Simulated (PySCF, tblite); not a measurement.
# C₄H₆B₂NP: geometry, infrared bands and NMR shifts

What infrared bands and NMR shifts should C₄H₆B₂NP (`C#CB(C#C)NBP`) show?

Programs: tblite 0.8.0 and PySCF 2.14.0, with density-fitted response routines of our own. Each step states its level of theory. These are calculated values for one molecule in the gas phase, unless marked as measured. Atoms count from 0, in the outputs and in this text.

### 1 Starting geometry

14 atoms, charge 0, multiplicity 1; geometry from: force field or distance geometry start.

Bonds of the start (Å): C0–C1 1.20, C1–B2 1.55, B2–C3 1.54, C3–C4 1.22, B2–N5 1.45, N5–B6 1.48, B6–P7 1.95, C0–H8 1.07, C4–H9 1.05, N5–H10 1.03, B6–H11 1.19, P7–H12 1.45, P7–H13 1.45.

### 2 Geometry optimisation with GFN2-xTB

What the job is given:

```
{"job": {"kind": "relax", "xc": "GFN2-xTB", "basis": "xTB"}, "charge": 0, "multiplicity": 1}
C     -2.471100     2.437500     0.202900
C     -1.797100     1.453600     0.346700
B     -0.910600     0.199200     0.570400
C     -1.623400    -1.137700     0.315100
C     -2.192900    -2.201700     0.150000
N      0.461500     0.224300     1.029700
B      1.569700     0.369000     0.061000
P      3.262500    -0.503100     0.477900
H     -3.082500     3.302000     0.077300
H     -2.691500    -3.111300    -0.027200
H      0.679000     0.348500     2.024200
H      1.343600     0.604700    -1.084400
H      3.126200    -1.945500     0.513900
H      4.325800    -0.039800    -0.399700
```

On the command line:

```console
> OMP_NUM_THREADS=1 python probes_run.py task.json out
```

The driver reads the jobs from task.json and runs them one after another.

The program printed:

```text
step      E/eV     max force
  0    -526.86450    2.626
  1    -527.08558    2.762
  2    -527.32714    4.777
  3    -527.65086    1.963
  4    -527.84797    2.777
  5    -527.83169    3.171
  6    -527.92914    0.624
  7    -527.95037    0.474
  8    -528.00475    0.618
  9    -528.02142    0.501
 10    -528.03887    0.302
 11    -528.04865    0.311
 12    -528.06565    0.518
 13    -528.07869    0.470
 14    -528.08632    0.221
 15    -528.08953    0.146
 16    -528.09160    0.130
 17    -528.09418    0.184
 18    -528.09703    0.174
 19    -528.10027    0.223
 20    -528.10463    0.299
 21    -528.11120    0.316
 22    -528.11929    0.257
 23    -528.12722    0.254
 24    -528.13421    0.252
 25    -528.13989    0.237
 26    -528.14726    0.240
 27    -528.15659    0.266
 28    -528.16484    0.222
 29    -528.17255    0.309
 30    -528.18108    0.478
 31    -528.18904    0.535
 32    -528.20264    0.407
 33    -528.22813    0.449
 34    -528.25526    0.587
 35    -528.29161    0.926
 36    -528.32594    0.720
 37    -528.36224    0.482
 38    -528.38507    0.550
 39    -528.40342    0.526
 40    -528.42839    0.581
 41    -528.44185    0.572
 42    -528.46088    0.465
 43    -528.47294    0.861
 44    -528.48866    0.381
 45    -528.49917    0.226
 46    -528.50555    0.281
 47    -528.51617    0.344
 48    -528.52613    0.271
 49    -528.53602    0.313
 50    -528.54484    0.293
 51    -528.55222    0.228
 52    -528.55743    0.311
 53    -528.56196    0.184
 54    -528.56509    0.140
 55    -528.56698    0.115
 56    -528.56829    0.104
 57    -528.56977    0.094
 58    -528.57102    0.111
 59    -528.57244    0.131
 60    -528.57397    0.113
 61    -528.57537    0.081
 62    -528.57638    0.093
 63    -528.57734    0.084
 64    -528.57864    0.111
 65    -528.58055    0.145
 66    -528.58283    0.141
 67    -528.58490    0.097
 68    -528.58652    0.099
 69    -528.58799    0.100
 70    -528.58994    0.113
 71    -528.59255    0.139
 72    -528.59546    0.145
 73    -528.59825    0.359
 74    -528.60066    0.120
 75    -528.60357    0.121
 76    -528.60694    0.180
 77    -528.60981    0.117
 78    -528.61273    0.132
 79    -528.61398    0.150
 80    -528.61533    0.103
 81    -528.61705    0.107
 82    -528.61884    0.112
 83    -528.62052    0.159
 84    -528.62216    0.140
 85    -528.62457    0.150
 86    -528.62708    0.139
 87    -528.62969    0.123
 88    -528.63222    0.132
 89    -528.63223    0.226
 90    -528.63477    0.126
 91    -528.63559    0.074
 92    -528.63676    0.058
 93    -528.63729    0.057
 94    -528.63759    0.059
 95    -528.63809    0.059
 96    -528.63857    0.049
 97    -528.63889    0.039
 98    -528.63902    0.025
 99    -528.63907    0.018
100    -528.63911    0.014
101    -528.63914    0.017
102    -528.63919    0.019
103    -528.63925    0.021
104    -528.63931    0.029
105    -528.63937    0.030
106    -528.63942    0.014
107    -528.63945    0.017
108    -528.63948    0.014
109    -528.63951    0.017
110    -528.63954    0.017
111    -528.63958    0.023
112    -528.63959    0.008
```

Along the way: (not every step is listed) (the energy doesn't fall at every step)

| step | energy from step 0 (eV) | largest force (eV/Å) |
| --- | --- | --- |
| 0 | 0.0000 | 2.6256 |
| 1 | -0.2211 | 2.7623 |
| 2 | -0.4626 | 4.7771 |
| 3 | -0.7864 | 1.9633 |
| 4 | -0.9835 | 2.7774 |
| 5 | -0.9672 | 3.1712 |
| 6 | -1.0646 | 0.6236 |
| 7 | -1.0859 | 0.4738 |
| 8 | -1.1402 | 0.6184 |
| 17 | -1.2297 | 0.1841 |
| 26 | -1.2828 | 0.2400 |
| 35 | -1.4271 | 0.9264 |
| 44 | -1.6242 | 0.3812 |
| 53 | -1.6975 | 0.1836 |
| 62 | -1.7119 | 0.0927 |
| 71 | -1.7280 | 0.1391 |
| 80 | -1.7508 | 0.1028 |
| 89 | -1.7677 | 0.2257 |
| 98 | -1.7745 | 0.0245 |
| 107 | -1.7749 | 0.0170 |
| 108 | -1.7750 | 0.0136 |
| 109 | -1.7750 | 0.0170 |
| 110 | -1.7750 | 0.0170 |
| 111 | -1.7751 | 0.0226 |
| 112 | -1.7751 | 0.0082 |

Distances of close pairs at the start and the end, largest changes first:

```
  bond  before (Å)  after (Å)  change (Å)
 N5–B6       1.479      1.405      -0.074
P7–H13       1.454      1.381      -0.074
P7–H12       1.449      1.385      -0.064
 B6–P7       1.949      1.900      -0.049
 C1–B2       1.552      1.515      -0.038
 B2–N5       1.447      1.425      -0.023
B6–H11       1.191      1.171      -0.021
 B2–C3       1.536      1.518      -0.018
```

The final coordinates are the input of the step that follows.

### 3 Infrared spectrum with GFN2-xTB

What the job is given:

```
{"job": {"kind": "ir", "xc": "GFN2-xTB", "basis": "xTB"}, "charge": 0, "multiplicity": 1}
C     -1.949288     2.314157    -0.179508
C     -1.458763     1.244260     0.073066
B     -0.913805    -0.133062     0.389339
C     -1.890693    -1.285212     0.539970
C     -2.664496    -2.199816     0.658266
N      0.482403    -0.375328     0.535251
B      1.546614     0.536719     0.435590
P      3.329100    -0.052991     0.726405
H     -2.364294     3.255479    -0.398980
H     -3.345691    -2.994847     0.761319
H      0.722328    -1.340224     0.731977
H      1.322521     1.672168     0.260419
H      3.257354    -1.258486     0.048196
H      3.926031     0.616710    -0.323451
```

The program printed:

```text
mode    cm-1     km/mol
  1      71.4      0.75
  2      78.0      0.60
  3      91.9      4.18
  4      92.3      0.85
  5     169.4      4.94
  6     192.8      6.18
  7     209.9      1.78
  8     267.3      0.80
  9     271.7      0.68
 10     399.6      0.37
 11     455.5      2.63
 12     517.8      9.66
 13     564.3     79.36
 14     639.1      2.61
 15     663.6      5.89
 16     667.9     14.14
 17     684.8      0.85
 18     690.0     46.05
 19     706.5     52.60
 20     755.0    127.15
 21     794.7     19.97
 22     830.0     15.55
 23    1015.2     49.50
 24    1119.6     94.88
 25    1136.9     76.87
 26    1191.3     30.00
 27    1266.8    174.00
 28    1367.9    947.43
 29    2207.0     69.08
 30    2212.4     46.16
 31    2296.2    129.68
 32    2397.4    151.20
 33    2642.2     92.21
 34    3361.3      1.66
 35    3363.1      1.01
 36    3389.4      0.85
```

The strongest bands and the atoms that carry them (share of the mass-weighted mode):

| cm⁻¹ | km/mol | atoms |
| --- | --- | --- |
| 564 | 79.4 | H12 25 %, H11 18 %, H13 17 %, B2 11 % |
| 755 | 127.2 | H13 29 %, B6 24 %, H11 19 % |
| 1120 | 94.9 | B2 62 % |
| 1267 | 174.0 | H10 50 %, B2 34 % |
| 1368 | 947.4 | N5 46 %, H10 22 %, B6 17 %, B2 12 % |
| 2296 | 129.7 | H12 68 %, H13 30 % |
| 2397 | 151.2 | H13 67 %, H12 29 % |
| 2642 | 92.2 | H11 92 % |

### 4 NMR shieldings: PBE0/pcSseg-1

Same as in step 3 but for these lines:

```diff
@@ -1,2 +1,2 @@
-{"job": {"kind": "ir", "xc": "GFN2-xTB", "basis": "xTB"}, "charge": 0, "multiplicity": 1}
+{"job": {"kind": "nmr", "xc": "PBE0", "basis": "pcSseg-1"}, "charge": 0, "multiplicity": 1}
 C     -1.949288     2.314157    -0.179508
```

Method: GIAO PBE0/pcSseg-1 NMR shielding, non-relativistic, gas phase.

The program printed:

```text
coarse grid: 12928 points
cycle   1  E = -601.1824725046  dE =  9.869e-01  |g| = 4.868e-01  |ddm| = 3.516e+00
cycle   2  E = -601.1595207520  dE =  2.295e-02  |g| = 5.768e-01  |ddm| = 1.057e+00
cycle   3  E = -601.2303758363  dE = -7.086e-02  |g| = 2.419e-01  |ddm| = 5.591e-01
cycle   4  E = -601.2452432994  dE = -1.487e-02  |g| = 3.772e-02  |ddm| = 1.770e-01
cycle   5  E = -601.2454975343  dE = -2.542e-04  |g| = 2.025e-02  |ddm| = 3.718e-02
cycle   6  E = -601.2455912190  dE = -9.368e-05  |g| = 3.267e-03  |ddm| = 1.620e-02
cycle   7  E = -601.2455936042  dE = -2.385e-06  |g| = 8.281e-04  |ddm| = 3.202e-03
final grid: 122400 points
cycle   8  E = -601.2905798245  dE = -3.748e-05  |g| = 6.672e-03  |ddm| = 3.786e-02
cycle   9  E = -601.2905737639  dE =  6.061e-06  |g| = 8.520e-03  |ddm| = 1.218e-02
cycle  10  E = -601.2905903112  dE = -1.655e-05  |g| = 1.461e-03  |ddm| = 6.876e-03
cycle  11  E = -601.2905907910  dE = -4.799e-07  |g| = 4.440e-04  |ddm| = 1.265e-03
cycle  12  E = -601.2905908281  dE = -3.703e-08  |g| = 2.382e-04  |ddm| = 4.277e-04
cycle  13  E = -601.2905908419  dE = -1.384e-08  |g| = 4.917e-05  |ddm| = 1.783e-04
cycle  14  E = -601.2905908424  dE = -4.511e-10  |g| = 2.592e-05  |ddm| = 5.095e-05
converged SCF energy = -601.2905908424

GIAO shielding tensors (ppm)
atom      isotropic    diamagn.    paramagn.     s11        s22        s33       span
  0 C       76.365     260.905    -184.539      7.801     15.954    205.341    197.540
  1 C       93.681     254.628    -160.947     -5.770     -5.164    291.976    297.747
  2 B       75.941     194.753    -118.813     54.374     58.120    115.328     60.954
  3 C       91.447     254.108    -162.661    -11.755     -5.475    291.571    303.326
  4 C       79.745     260.480    -180.735      7.939     20.971    210.324    202.385
  5 N       74.521     321.813    -247.292    -92.170     98.652    217.082    309.253
  6 B       42.312     194.859    -152.547    -28.936     35.278    120.594    149.530
  7 P      545.667     966.864    -421.197    495.905    516.689    624.408    128.503
  8 H       28.830      33.139      -4.309     24.607     25.279     36.604     11.997
  9 H       28.965      32.770      -3.805     24.757     25.208     36.930     12.173
 10 H       24.570      32.620      -8.050     20.579     23.376     29.756      9.178
 11 H       24.829      30.705      -5.876     20.271     24.332     29.883      9.613
 12 H       29.942      30.564      -0.622     25.060     28.287     36.478     11.418
 13 H       29.623      29.706      -0.083     25.020     26.938     36.913     11.892
```

Wall time 41 s (1 thread of Arm Neoverse N1, shared host); peak memory 0.77 GiB.

Shifts follow as δ = σ(reference) − σ, with reference shieldings (ppm) from runs at the same level and on the same kind of geometry: 1H TMS 31.72, 13C TMS 186.9, 15N NH3 267.7, 31P H3PO4 318.4, 11B BF3·OEt2 100.1. The references are single molecules in the gas phase, so shifts against H2O, NH3, PH3, H3PO4 or CFCl3 are not on the usual liquid scales and can be off by tens of ppm. Atoms listed in one row are averaged.

| atoms | environment | σ (ppm) | δ (ppm) | δ scaled to CDCl3 |
| --- | --- | --- | --- | --- |
| C0, C4 | terminal alkyne carbon | 78.1 | 108.9 | 104.3 |
| C1, C3 | alkyne carbon | 92.6 | 94.4 | 90.2 |
| H10 | hydrogen on a nitrogen bonded to 2 B | 24.57 | 7.15 | – |
| H11 | hydrogen on a boron bonded to N, P | 24.83 | 6.89 | – |
| H8, H9 | hydrogen on a terminal alkyne carbon | 28.90 | 2.82 | 2.76 |
| H12, H13 | hydrogen on a phosphorus bonded to B | 29.78 | 1.93 | – |
| B6 | boron bonded to N, P, H | 42.3 | 57.8 | – |
| B2 | boron bonded to 2 C, N | 75.9 | 24.1 | – |
| N5 | nitrogen bonded to 2 B, H | 74.5 | 193.2 | – |
| P7 | phosphorus bonded to B, 2 H | 545.7 | -227.3 | – |

The scaled column applies a straight-line fit of computed shieldings to shifts measured in CDCl3 (root-mean-square error 0.16 ppm for H, 1.9 ppm for C).

The run also stored atomic charges by several schemes (e):

```
 atoms  Mulliken    IAO  Hirshfeld  ESP fit
C0, C4     -0.24  -0.17      -0.07    -0.28
C1, C3     -0.04  -0.13      -0.11    -0.26
    B2      0.57   0.25       0.20     0.72
    N5     -0.50  -0.41      -0.20    -0.74
    B6      0.13  -0.01       0.11     0.36
    P7     -0.15   0.07       0.00    -0.34
```

Mayer bond orders: C0–C1 2.50, C1–B2 0.98, B2–C3 0.98, C3–C4 2.50, B2–N5 1.19, N5–B6 1.20, B6–P7 1.10.

### 5 Summary of results

| quantity | value |
| --- | --- |
| strongest single infrared mode (GFN2-xTB) | 1368 cm⁻¹, 947 km/mol |
| zero-point energy (GFN2-xTB) | 55.4 kcal/mol |
| 13C shifts against TMS (PBE0/pcSseg-1, means over atoms taken as alike) | 108.9, 94.4 ppm |
| 1H shifts against TMS (PBE0/pcSseg-1, means over atoms taken as alike) | 7.15, 6.89, 2.82, 1.93 ppm |
| 11B shifts against BF3·OEt2 (PBE0/pcSseg-1) | 57.8, 24.1 ppm |
| 15N shifts against NH3 (PBE0/pcSseg-1) | 193.2 ppm |
| 31P shifts against H3PO4 (PBE0/pcSseg-1) | -227.3 ppm |

In words: Over 112 steps the energy fell by 1.775 eV; of the close pairs, N5–B6 changed most, 1.479 to 1.405 Å. All 36 modes are real, so the xTB geometry is a minimum. The strongest single mode, at 1368 cm⁻¹, is spread over several atoms, N5, H10, B6, B2 among them. GFN2-xTB is a fitted tight-binding method: band positions and strengths are rough. Its intensities can rank the bands wrongly.
